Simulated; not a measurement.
What does this script print? It uses the DFT code, driven from Python.

`dimer_ch3brsi.py`
```python
"""Binding of a CH3BrSi dimer at a trial geometry."""

import dft as az

FIRST = [
    ("C", (-0.4176, 0.3582, -0.1975)),
    ("Si", (0.0775, -0.7394, 1.1318)),
    ("Br", (2.0226, -1.5858, 0.5805)),
    ("H", (0.3168, 1.2361, -0.3529)),
    ("H", (-1.4387, 0.8366, 0.0048)),
    ("H", (-0.5605, -0.1055, -1.1667)),
]
SECOND = [
    ("C", (-1.9578, 1.892, 1.915)),
    ("Si", (-2.6169, 2.6747, 3.388)),
    ("Br", (-4.7824, 2.8624, 3.1063)),
    ("H", (-2.383, 0.8323, 1.7403)),
    ("H", (-0.8205, 1.7671, 1.9732)),
    ("H", (-2.0895, 2.4387, 0.9884)),
]

def energy(atoms, ghosts=()):
    molecule = az.Crystal.molecule()
    for symbol, xyz in atoms:
        molecule = molecule.atom(symbol, xyz)
    calc = (
        molecule.calculation()
        .basis(gaussian="def2-SVP")  # the orbital basis, by name
        .functional("PBE0")
    )
    deck = calc.input()
    if ghosts:
        deck = deck.set(az.key.basis.gaussian.ghost_atoms, [{"symbol": s, "position_ang": list(xyz)} for s, xyz in ghosts])
    return az.Session.from_dict(deck).plan().execute().report["free_energy_ev"]

# ghost atoms carry the functions of the partner
both = energy(FIRST + SECOND)
alone = energy(FIRST) + energy(SECOND)
ghosted = energy(FIRST, SECOND) + energy(SECOND, FIRST)
print(f"dimer {both:.6f} eV")
print(f"interaction, uncorrected   {(both - alone):8.3f} eV")
print(f"interaction, counterpoise  {(both - ghosted):8.3f} eV")
print(f"basis-set superposition    {(alone - ghosted):8.3f} eV")
```

Running `python dimer_ch3brsi.py` prints:
```text
dimer -157970.100427 eV
interaction, uncorrected      0.275 eV
interaction, counterpoise     0.305 eV
basis-set superposition       0.030 eV
```

Uncorrected it is 0.275 eV, with the counterpoise correction 0.305 eV; the difference, 0.030 eV, is the superposition error. In this basis both values are repulsive.

Total energies depend on the basis set; only differences at equal settings carry meaning. The dimer is a generated trial pose of unrelaxed monomers, not a minimum, so the figure is no binding energy, and the basis set is small. This level lacks the dispersion part of the attraction (electrostatics and induction are there), which can decide the sign where the interaction is weak. Finished in 26 s on 1 thread of Arm Neoverse V1 (shared host), peak memory 0.52 GiB.
